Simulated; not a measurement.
# SiPbI2: what a guessed cell relaxes into, part 4 of 4

Aim: relax a trial structure of SiPbI2 and see where it ends.

DFT PBE, scalar-relativistic, plane waves, PAW. The steps go on from the part before.

### 5 A further run, with the input changed

Contents of input.yaml:

```yaml
crystal:
  lattice:
    - [3.6422970693, 0.0, 0.0]
    - [-1.8211485346, 3.1543217902, 0.0]
    - [0.0, 0.0, 11.9702484618]
  atoms:
    - { symbol: Si, position: [0.0, 0.0, 0.5] }
    - { symbol: Pb, position: [0.0, 0.0, 0.0] }
    - { symbol: I, position: [0.0, 0.0, 0.2662623515] }
    - { symbol: I, position: [0.0, 0.0, 0.7337376485] }
basis:
  ecutwfc: 420
kpoints:
  mp_grid: { grid: [18, 18, 4] }
hamiltonian:
  xc: pbe
  hubbard: { sites: [{ species: Pb, l: f, u_eff: 30.0 }] }
scf:
  occupations: { method: gaussian, width: 0.1 }
  max_iter: 50
output:
  forces: true
  eigenvalues: true
  stress: true
```

Command:

```console
$ dft run input.yaml --threads 1 --pin off --max-ram 2560MiB --backend cpu --events-out ev --progress --plain --runs-dir out
```

The program printed:

```text
Error: inconsistent input (hamiltonian.hubbard.sites[].l, hamiltonian.hubbard.sites[].shell): hamiltonian.hubbard: the Pb pseudopotential carries no l=3 pseudo-atomic shell — pick an l its table provides
```

Run time: 0.28 s. Hardware: 1 thread of Intel Xeon Platinum 8259CL at 2.50GHz (Skylake/Cascade Lake), shared host; peak memory 0.099 GiB.

### 6 Diagnosis

The program refused the input before any cycle. Its message: «inconsistent input (hamiltonian.hubbard.sites[].l, hamiltonian.hubbard.sites[].shell): hamiltonian.hubbard: the Pb pseudopotential carries no l=3 pseudo-atomic shell — pick an l its table provides»

In the input, hamiltonian.hubbard.sites is [{species: Pb, l: f, u_eff: 30.0}]. There is no such shell to put a U on.

Remedy: delete hamiltonian.hubbard.sites.

### 7 What came out

The summary covers parts 1 to 4. Changes of volume or cell count from the first structure of part 1.

```
                              quantity                                                                        value
symmetry at the end (tolerance 0.05 Å)                                                 space group P6/mmm (No. 191)
                     conventional cell  a = 3.642 Å, b = 3.642 Å, c = 11.970 Å, α = 90.00°, β = 90.00°, γ = 120.00°
                                volume                                                                34.38 Å³/atom
              energy over the elements                                                                +0.41 eV/atom
                       gap on the mesh                                                                 none (metal)
```

In words: The space group P6/mmm (No. 191) is kept, and the volume per atom shrinks by 6.3 % from the first guess. With a positive formation energy it can't be a ground state. No finished test with a distortion of lower symmetry is shown, so the end may be a saddle point. The runs treat I, Pb without spin-orbit coupling.
